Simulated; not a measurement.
# W3C: what a guessed cell relaxes into, part 2 of 2

Where does this trial cell of W3C go when cell and atoms are let free?

DFT PBE, scalar-relativistic, plane waves, PAW. Earlier steps stand in the parts before.

## (4) Full relaxation

The end of the coarse run is made exact in the group found at a tolerance of 0.06 Å and reduced to its primitive cell.

Input file input.yaml:

```yaml
crystal:
  lattice:
    - [-2.4929625012, 2.4929625012, 2.4929625012]
    - [2.4929625012, -2.4929625012, 2.4929625012]
    - [2.4929625012, 2.4929625012, -2.4929625012]
  atoms:
    - { symbol: W, position: [0.0, 0.5, 0.5] }
    - { symbol: W, position: [0.5, 0.0, 0.5] }
    - { symbol: W, position: [0.5, 0.5, 0.0] }
    - { symbol: C, position: [0.0, 0.0, 0.0] }
basis:
  ecutwfc: 420
kpoints:
  mp_grid: { grid: [14, 14, 14] }
hamiltonian:
  xc: pbe
scf:
  occupations: { method: gaussian, width: 0.1 }
output:
  forces: true
  stress: true
  eigenvalues: true
  write_density: true
  write_potential: true
  elf: true
  volumetric_format: npy
relax:
  adjacent_minimum: "off"
  f_tol: 0.01
  max_steps: 80
  cell: { stress_tol: 0.05 }
```

Started as:

```
$ dft run input.yaml --threads 1 --pin off --max-ram 2560MiB --backend cpu --events-out ev --progress --plain --runs-dir out
```

Standard output:

```text
Warning: RAYON_NUM_THREADS=1 ignored (pool sized by the plan → 1); use --threads N
Engine: dft, x86_64-unknown-linux-gnu
Pseudopotentials: kind: paw
Pseudopotential: W, paw, valence charge 14, recommended cutoff 420 eV (normal), W.paw
Pseudopotential: C, paw, valence charge 4, recommended cutoff 420 eV (normal), C.paw
Functional definition: PBE
  parameter kappa = 0.804
  parameter beta = 0.06672455060314922
  exchange = pbe_x(kappa = kappa, mu = beta*pi^2/3)
  correlation = pbe_c(beta = beta)
Crystal: 4 atoms, lattice volume = 61.974 Å³
Basis set: ecut = 420 eV, 1205 PW (Γ), exchange–correlation on 60×60×60 points (8 copies of the dense FFT grid, shifted against one another)
Bands: 28, of which v1, the nominal top of the filled ones, is band 23 counted from 1 (22 counted from 0)
Symmetry: 48 space group operations
Space group: Im-3m (ITA 229), of the structure as read, at distance tolerance 4.0e-5 Å
k-points: 104 of 2744
Non-local potential: W, projectors of the file, l = 0: 3, l = 1: 2, l = 2: 2, l = 3: 1
Non-local potential: C, projectors of the file, l = 0: 2, l = 1: 2, l = 2: 1
PAW form: soft (Blöchl's): semilocal exchange-correlation on the pseudo side does not see the compensation charge
PAW one-centre angular grid: W, 590 points (default); XC on 64 Gauss nodes
PAW one-centre angular grid: C, 110 points (default); XC on 64 Gauss nodes
Initial density: superposition of atomic densities (neutral atoms: chi_scale 0, normalization atom), corrected by the library's trained network
Initial wavefunctions: pseudopotential atomic-orbital guess
Functional: x = pbe(κ = 0.804, μ = 0.2195149727645171), c = pbe(β = 0.06672455060314922)
SCF iter   1: F=—  HF=-31397.770082 eV  |F-HF|=—  |Δ(HF+E_count)|=         —  Δρ=7.84e-3  dr2=6.18e-2  ethr=1.77e-3  ⟨swp⟩=4.9  Hψ=12205  notcnv=0
preconditioner: auto → Kerker (q_TF=auto, 2.596 Å⁻¹)  [metal: Δε(μ)=0.009 eV  Ē_g=5.218 eV  σ=0.100 eV  W_gap=0.05  n_scr=18 (ndim 8)  ℏωp=22.1 eV  f_vac=0.000  D(μ)=3.38/eV (n_scr^D=42)]
SCF iter   2: F=—  HF=-31397.762392 eV  |F-HF|=—  |Δ(HF+E_count)|=   7.69e-3  Δρ=3.63e-3  dr2=1.19e-2  ethr=1.34e-4  ⟨swp⟩=1.1  Hψ=3751  notcnv=0
SCF iter   3: F=—  HF=-31397.761008 eV  |F-HF|=—  |Δ(HF+E_count)|=   1.38e-3  Δρ=7.44e-4  dr2=2.25e-4  ethr=2.58e-5  ⟨swp⟩=2.0  Hψ=3891  notcnv=0
SCF iter   4: F=—  HF=-31397.761031 eV  |F-HF|=—  |Δ(HF+E_count)|=   2.35e-5  Δρ=1.01e-4  dr2=4.20e-6  ethr=4.89e-7  ⟨swp⟩=2.1  Hψ=3701  notcnv=0
SCF iter   5: F=—  HF=-31397.761034 eV  |F-HF|=—  |Δ(HF+E_count)|=   2.58e-6  Δρ=1.86e-5  dr2=1.60e-7  ethr=9.12e-9  ⟨swp⟩=2.0  Hψ=3725  notcnv=0
SCF iter   6: F=-31397.761034 eV  HF=-31397.761034 eV  |F-HF|=7.64e-11  |Δ(HF+E_count)|=   1.62e-8  Δρ=3.34e-6  dr2=4.55e-9  ethr=2.17e-10  ⟨swp⟩=10.7  Hψ=18565  notcnv=0
SCF 1 converged in 6 iterations: F = -31397.761034 eV  dr2 = 4.55e-9
relax step   1: F+E_penalty+E_count = -31397.76103380 eV  Δ(F+E_penalty+E_count) = +0.000e0 eV  max|allowed force component| = 1.408e-29 eV/Å  Δτ_max = 0.0000 Å  P = -1.541 GPa  Ω = 61.974 Å³  (6 SCF iters, dr2 threshold 1.00e-7 eV, accepted)
Crystal: 4 atoms, lattice volume = 61.046 Å³
Initial density: handed on by an earlier stage of this run
Initial wavefunctions: those handed on with the density
iter 1 solved again at ethr=1.71e-6 eV; its pass at ethr=3.10e-3 eV (dr2=7.88e-4 eV) is discarded
SCF iter   1: F=—  HF=-31397.761149 eV  |F-HF|=—  |Δ(HF+E_count)|=         —  Δρ=1.16e-3  dr2=8.10e-4  ethr=1.71e-6  ⟨swp⟩=1.4  Hψ=15178  notcnv=0
preconditioner: auto → Kerker (q_TF=auto, 2.603 Å⁻¹)  [metal: Δε(μ)=0.020 eV  Ē_g=5.274 eV  σ=0.100 eV  W_gap=0.11  n_scr=18 (ndim 8)  ℏωp=22.3 eV  f_vac=0.000  D(μ)=3.34/eV (n_scr^D=42)]
SCF iter   2: F=—  HF=-31397.761014 eV  |F-HF|=—  |Δ(HF+E_count)|=   1.34e-4  Δρ=6.21e-4  dr2=2.27e-4  ethr=1.71e-6  ⟨swp⟩=2.0  Hψ=3259  notcnv=0
SCF iter   3: F=—  HF=-31397.760950 eV  |F-HF|=—  |Δ(HF+E_count)|=   6.41e-5  Δρ=1.15e-4  dr2=9.22e-6  ethr=4.94e-7  ⟨swp⟩=2.0  Hψ=4028  notcnv=0
iter 4 did not close the SCF: its close was put off for the readings that it lacked (scf_convergence_deferred on its scf_iter line)
SCF iter   4: F=-31397.760949 eV  HF=-31397.760949 eV  |F-HF|=2.99e-8  |Δ(HF+E_count)|=   1.49e-6  Δρ=2.01e-5  dr2=1.46e-7  ethr=2.00e-8  ⟨swp⟩=2.0  Hψ=3885  notcnv=0
iter 5 did not close the SCF: its close was put off for the readings that it lacked (scf_convergence_deferred on its scf_iter line)
SCF iter   5: F=-31397.760949 eV  HF=-31397.760949 eV  |F-HF|=4.44e-10  |Δ(HF+E_count)|=   6.07e-8  Δρ=4.07e-6  dr2=8.16e-9  ethr=3.18e-10  ⟨swp⟩=2.1  Hψ=4097  notcnv=0
SCF iter   6: F=-31397.760949 eV  HF=-31397.760949 eV  |F-HF|=6.18e-11  |Δ(HF+E_count)|=   2.31e-9  Δρ=5.63e-7  dr2=1.68e-10  ethr=1.77e-11  ⟨swp⟩=5.6  Hψ=15900  notcnv=0
SCF 2 converged in 6 iterations: F = -31397.760949 eV  dr2 = 1.68e-10
relax step   2: F+E_penalty+E_count = -31397.76094869 eV  Δ(F+E_penalty+E_count) = +8.511e-5 eV  max|allowed force component| = 1.216e-29 eV/Å  Δτ_max = 0.0000 Å  P = +1.877 GPa  Ω = 61.046 Å³  energy of the carried Pulay correction = +7.550e-4 eV  (6 SCF iters, dr2 threshold 4.00e-7 eV, rejected (line search))
Crystal: 4 atoms, lattice volume = 61.552 Å³
iter 1 solved again at ethr=6.79e-7 eV; its pass at ethr=3.10e-3 eV (dr2=3.13e-4 eV) is discarded
SCF iter   1: F=—  HF=-31397.763506 eV  |F-HF|=—  |Δ(HF+E_count)|=         —  Δρ=6.37e-4  dr2=2.49e-4  ethr=6.79e-7  ⟨swp⟩=2.0  Hψ=14805  notcnv=0
preconditioner: auto → Kerker (q_TF=auto, 2.599 Å⁻¹)  [metal: Δε(μ)=0.005 eV  Ē_g=5.229 eV  σ=0.100 eV  W_gap=0.03  n_scr=18 (ndim 8)  ℏωp=22.2 eV  f_vac=0.000  D(μ)=3.39/eV (n_scr^D=42)]
SCF iter   2: F=—  HF=-31397.763466 eV  |F-HF|=—  |Δ(HF+E_count)|=   3.96e-5  Δρ=3.39e-4  dr2=6.83e-5  ethr=5.41e-7  ⟨swp⟩=2.0  Hψ=3249  notcnv=0
SCF iter   3: F=—  HF=-31397.763444 eV  |F-HF|=—  |Δ(HF+E_count)|=   2.17e-5  Δρ=6.76e-5  dr2=3.09e-6  ethr=1.49e-7  ⟨swp⟩=2.0  Hψ=4007  notcnv=0
SCF iter   4: F=—  HF=-31397.763443 eV  |F-HF|=—  |Δ(HF+E_count)|=   1.38e-6  Δρ=1.34e-5  dr2=8.77e-8  ethr=6.73e-9  ⟨swp⟩=2.0  Hψ=4040  notcnv=0
SCF iter   5: F=—  HF=-31397.763443 eV  |F-HF|=—  |Δ(HF+E_count)|=   1.54e-8  Δρ=2.58e-6  dr2=2.58e-9  ethr=1.91e-10  ⟨swp⟩=2.0  Hψ=3841  notcnv=0
SCF iter   6: F=—  HF=-31397.763443 eV  |F-HF|=—  |Δ(HF+E_count)|=   1.29e-9  Δρ=3.53e-7  dr2=5.79e-11  ethr=5.61e-12  ⟨swp⟩=2.3  Hψ=3918  notcnv=0
SCF iter   7: F=-31397.763443 eV  HF=-31397.763443 eV  |F-HF|=7.28e-12  |Δ(HF+E_count)|=  1.46e-11  Δρ=6.17e-8  dr2=1.64e-12  ethr=1.00e-12  ⟨swp⟩=6.0  Hψ=12821  notcnv=0
SCF 3 converged in 7 iterations: F = -31397.763443 eV  dr2 = 1.64e-12
relax step   3: F+E_penalty+E_count = -31397.76344311 eV  Δ(F+E_penalty+E_count) = -2.409e-3 eV  max|allowed force component| = 1.312e-29 eV/Å  Δτ_max = 0.0000 Å  P = -0.021 GPa  Ω = 61.552 Å³  energy of the carried Pulay correction = +3.419e-4 eV  (7 SCF iters, accepted)
Initial wavefunctions: pseudopotential atomic-orbital guess (no wavefunctions were taken with the density)
iter 1 solved again at ethr=4.68e-9 eV; its pass at ethr=3.10e-3 eV (dr2=2.15e-6 eV) is discarded
SCF iter   1: F=—  HF=-31397.763112 eV  |F-HF|=—  |Δ(HF+E_count)|=         —  Δρ=2.14e-5  dr2=5.24e-8  ethr=4.68e-9  ⟨swp⟩=4.0  Hψ=21572  notcnv=0
preconditioner: auto → Kerker (q_TF=auto, 2.599 Å⁻¹)  [metal: Δε(μ)=0.006 eV  Ē_g=5.229 eV  σ=0.100 eV  W_gap=0.03  n_scr=18 (ndim 8)  ℏωp=22.2 eV  f_vac=0.000  D(μ)=3.38/eV (n_scr^D=42)]
SCF iter   2: F=—  HF=-31397.763111 eV  |F-HF|=—  |Δ(HF+E_count)|=   1.08e-6  Δρ=1.13e-5  dr2=1.16e-8  ethr=1.14e-10  ⟨swp⟩=2.0  Hψ=3879  notcnv=0
SCF iter   3: F=—  HF=-31397.763111 eV  |F-HF|=—  |Δ(HF+E_count)|=   1.63e-8  Δρ=1.06e-6  dr2=1.38e-10  ethr=2.53e-11  ⟨swp⟩=2.1  Hψ=4251  notcnv=0
iter 4 did not close the SCF: its close was put off for the readings that it lacked (scf_convergence_deferred on its scf_iter line)
SCF iter   4: F=-31397.763111 eV  HF=-31397.763111 eV  |F-HF|=3.64e-12  |Δ(HF+E_count)|=  1.31e-10  Δρ=7.37e-8  dr2=2.53e-12  ethr=1.00e-12  ⟨swp⟩=1.2  Hψ=2930  notcnv=0
iter 5 did not close the SCF: its close was put off for the readings that it lacked (scf_convergence_deferred on its scf_iter line)
SCF iter   5: F=-31397.763111 eV  HF=-31397.763111 eV  |F-HF|=0.00e0  |Δ(HF+E_count)|=  3.64e-12  Δρ=1.07e-8  dr2=5.09e-14  ethr=1.00e-12  ⟨swp⟩=1.0  Hψ=2912  notcnv=0
iter 6 did not close the SCF: its close was put off for the readings that it lacked (scf_convergence_deferred on its scf_iter line)
SCF iter   6: F=-31397.763111 eV  HF=-31397.763111 eV  |F-HF|=1.82e-11  |Δ(HF+E_count)|=  7.28e-12  Δρ=3.51e-9  dr2=8.44e-15  ethr=1.00e-12  ⟨swp⟩=1.0  Hψ=2912  notcnv=0
iter 7 did not close the SCF: its close was put off for the readings that it lacked (scf_convergence_deferred on its scf_iter line)
SCF iter   7: F=-31397.763111 eV  HF=-31397.763111 eV  |F-HF|=7.28e-12  |Δ(HF+E_count)|=  3.64e-12  Δρ=9.22e-10  dr2=3.58e-16  ethr=1.00e-12  ⟨swp⟩=1.0  Hψ=2912  notcnv=0
SCF iter   8: F=-31397.763111 eV  HF=-31397.763111 eV  |F-HF|=2.55e-11  |Δ(HF+E_count)|=  1.82e-11  Δρ=1.44e-10  dr2=1.07e-17  ethr=1.00e-12  ⟨swp⟩=2.5  Hψ=7477  notcnv=0
SCF 4 converged in 8 iterations: F = -31397.763111 eV  dr2 = 1.07e-17
relax step   4: F+E_penalty+E_count = -31397.76311106 eV  Δ(F+E_penalty+E_count) = +3.320e-4 eV  max|allowed force component| = 1.377e-29 eV/Å  Δτ_max = 0.0000 Å  P = -0.026 GPa  Ω = 61.552 Å³  stress off target by 2.57e-2 GPa  SCF on the basis re-selected at this cell (its energy is not comparable with the rows above)  (8 SCF iters)
basis re-selected at this cell: Δ(F+E_penalty+E_count) = +3.320e-4 eV, ΔP = -0.005 GPa vs the last step (what re-selecting the basis moved, of the pressure what is left beyond the Pulay correction that the steps carried, after the strain that the cell walked since its last selection, with what the two solves' SCF thresholds leave and, on support functions, any second-order correction that the steps lacked; it is no measure of the basis error at this ecutwfc). This SCF's stress stands 2.57e-2 GPa from its target on what of the cell is left free (relax.cell.stress_tol is 5.00e-2 GPa) and its largest allowed force component is 1.38e-29 eV/Å (relax.f_tol is 1.00e-2 eV/Å): within both
SCF converged after 8 iterations
Free energy (F): -31397.763111 eV
Harris-Foulkes:  -31397.763111 eV  (|F-HF|=2.55e-11)
Internal energy: -31397.746198 eV  (E = F + TS)
E sigma→0 (E₀):  -31397.754655 eV
Entropy (-TS):   -0.016913 eV (-4.228 meV/atom)
Fermi energy:    18.128281 eV
--- Per-component energies (eV) ---
  E_band       = -379.834697
  E_kinetic    = 1430.585782
  E_local      = -2439.062628  (includes V_loc(G=0)·N_el)
  E_nonlocal   = 35.760386
  E_hartree    = 872.039851
  E_xc         = -843.634360
  E_vxc        = -769.241422  (∫ρ·V_xc dr)
  E_paw        = -25787.396978  (= ΣΔE_a)
  E_vpaw       = -381.956366  (= ΣTr[D̂ρ^β])
  E_aug_tail   = -0.000151  (compensation charges beyond the density's cutoff)
  E_ewald      = -4666.038100
  E_smearing   = -0.016913  (= −TS)
  E_closure    = 0.000000  (closes the sum)
  Σ components = -31397.763111   (vs F -31397.763111, Δ=0.00e0)
--- Forces (eV/Å), atoms counted from 1 ---
  atom   1  W      0.00000000    -0.00000000     0.00000000
  atom   2  W      0.00000000     0.00000000    -0.00000000
  atom   3  W      0.00000000    -0.00000000     0.00000000
  atom   4  C     -0.00000000     0.00000000     0.00000000
  max |Σ_I F_I| component: 4.93e-29 eV/Å
--- Stress (GPa, compression-positive) ---
       -0.025658       0.000000       0.000000
        0.000000      -0.025658       0.000000
       -0.000000      -0.000000      -0.025658
  P = ⅓ Tr σ = -0.0257 GPa (-0.257 kbar)
--- Band table (eV; the first three rows and the last of 104) ---
  k-point 0: bands = ["-56.0140", "-55.7324", "-55.7324", "-21.0901", "-21.0901", "-21.0901", "-20.2156", "-20.2156", "-20.2156", "-19.0955", "-19.0955", "-19.0955", "6.6440", "12.4047", "12.8883", "12.8883", "12.8883", "13.6811", "13.6811", "16.9345", "16.9345", "16.9345", "20.1580", "20.1580", "20.3986", "20.3986", "20.3986", "21.6010"]
  k-point 1: bands = ["-56.0109", "-55.7355", "-55.7325", "-21.0906", "-21.0685", "-21.0672", "-20.2181", "-20.2151", "-20.2140", "-19.1239", "-19.1222", "-19.0961", "6.7021", "12.4339", "12.9030", "12.9396", "12.9576", "13.7136", "13.7658", "16.6853", "16.8481", "16.9560", "20.2364", "20.2830", "20.2961", "20.3846", "20.4966", "21.6865"]
  k-point 2: bands = ["-56.0016", "-55.7448", "-55.7327", "-21.0919", "-21.0044", "-20.9994", "-20.2253", "-20.2138", "-20.2095", "-19.2070", "-19.2008", "-19.0980", "6.8700", "12.4685", "12.9438", "13.1201", "13.1642", "13.8193", "14.0135", "16.1455", "16.6649", "17.0235", "19.9574", "20.0344", "20.3242", "20.3655", "21.2423", "21.6463"]
  k-point 103: bands = ["-55.9169", "-55.9169", "-55.6444", "-21.1513", "-21.1513", "-21.1513", "-20.1591", "-20.1591", "-20.1591", "-19.1049", "-19.1049", "-19.1049", "7.5782", "13.1212", "13.1212", "14.0543", "14.6688", "14.6688", "14.6688", "15.3062", "15.3062", "15.3062", "19.4290", "19.4290", "19.4290", "19.7130", "19.7130", "22.0120"]
--- Relaxed structure (3 steps of the walk, 2 accepted, 1 SCFs on fresh bases) ---
  F+E_penalty+E_count = -31397.76311106 eV   max|allowed force component| = 1.377e-29 eV/Å   (the final SCF, on the basis selected at the relaxed cell)
  cell:  # Å, volume = 61.5521 Å³
    - [-2.487297177836664, 2.487297177836664, 2.487297177836664]
    - [2.487297177836664, -2.487297177836664, 2.487297177836664]
    - [2.487297177836664, 2.487297177836664, -2.487297177836664]
  atoms:
    - { symbol: W, position: [5.0810668838610945e-36, 0.5, 0.5] }
    - { symbol: W, position: [0.5, 2.8453974549571226e-35, 0.5] }
    - { symbol: W, position: [0.5, 0.5, -1.1178347144455076e-35] }
    - { symbol: C, position: [-9.693072291425104e-48, -1.2588271441759587e-46, -1.39244594737033e-46] }
```

It took 76 s on 1 thread of Intel Xeon at 2.50GHz (Skylake/Cascade Lake), shared host; peak memory 0.46 GiB.

Relaxation path:

| step | energy from step 1 (eV/cell) | largest force component (eV/Å) | pressure (GPa) | volume (Å³) |
| --- | --- | --- | --- | --- |
| 1 | 0.0000 | 0.0000 | -1.54 | 61.97 |
| 2 | 0.0001 | 0.0000 | 1.88 | 61.05 |
| 3 | -0.0024 | 0.0000 | -0.02 | 61.55 |
| 4 | -0.0021 | 0.0000 | -0.03 | 61.55 |

Step 1 is the start. Step 4 repeats the geometry before it on a plane-wave basis chosen anew for that cell, so its energy need not be comparable with the rows above. Step 2 was tried and not accepted.

Lengths and angles in the start's conventional setting:

|  | before | after | change |
| --- | --- | --- | --- |
| a (Å) | 4.986 | 4.975 | -0.2 % |
| b (Å) | 4.986 | 4.975 | -0.2 % |
| c (Å) | 4.986 | 4.975 | -0.2 % |
| volume (Å³/atom) | 15.49 | 15.39 | -0.7 % |
| shortest distance (Å) | 2.493 | 2.487 | -0.2 % |
| space group (0.01 Å) | Im-3m | Im-3m | same |

Forces and stress were held to the start's 48 operations: a distortion of lower symmetry was not tested.

The maps below are laid out on this run's own conventional cell (a, b, c = 4.975, 4.975, 4.975 Å).

Density in a lattice plane of the grid's cell (edges 4.97 and 4.97 Å, at 0.000 of the third edge), which holds W and C.

Ten even steps from '0' (0.20 e/Å³) to '9' (5.17 e/Å³):
```
222100002599999520000122
211000001368886310000011
110000000123432100000001
000000000001110000000000
000000000000000000000000
000000000001110000000000
432100000123432100000123
886310001368886310001358
999521012599999521012599
689731013798689731013798
999521012599999521012599
885310001368886310001368
432100000123432100000123
000000000001110000000000
000000000000000000000000
000000000001110000000000
110000000123432100000001
211000001368886310000011
222100002599999520000122
222100002698689620000122
```
Columns run along the first of these edges and rows up along the second, over one cell in 24 and 20 even steps from the bottom left corner. Atoms in the plane (fractional): W at (0.50, 0.00), W at (0.50, 0.50), W at (0.00, 0.50), C at (0.00, 0.00).

ELF in the same plane.

Ten even steps from '0' (0.00) to '9' (0.80):
```
348996325885358852369984
889985323688888632358998
999864222357775322246899
876543333344544333334567
333333444444444444433333
322123454444544445432122
775323443457775434432357
888644444688888644444688
358864446875348864446885
027864446872027864446872
358864446884357864446885
888644444688888644444688
775323443457775434432357
322123454444544445432122
333333444444444444433333
876543333344544333334567
999864222357775322246899
889985323688888632358998
348996325885358852369984
016997336872027863379961
```
Columns run along the first of these edges and rows up along the second, over one cell in 24 and 20 even steps from the bottom left corner. Atoms in the plane (fractional): W at (0.50, 0.00), W at (0.50, 0.50), W at (0.00, 0.50), C at (0.00, 0.00).

Both are smooth fields of the valence electrons: close to the nuclei they are not physical.

Maxima of ELF outside the ion cores: 0.81 in the shell around C, 0.8 Å from C.

## (5) Summary of results

This closing draws on all 2 parts. Changes of volume or cell count from the first structure of part 1.

| quantity | value |
| --- | --- |
| symmetry at the end (tolerance 0.05 Å) | space group Im-3m (No. 229) |
| conventional cell | a = 4.975 Å, b = 4.975 Å, c = 4.975 Å, α = 90.00°, β = 90.00°, γ = 90.00° |
| volume | 15.39 Å³/atom |
| energy over the elements | +1.92 eV/atom |
| gap on the mesh | none (metal) |

In words: The space group Im-3m (No. 229) is kept, and the volume per atom shrinks by 6.7 % from the first guess. With a positive formation energy it can't be a ground state. No finished test with a distortion of lower symmetry is shown, so the end may be a saddle point. Spin-orbit coupling is left out for W.
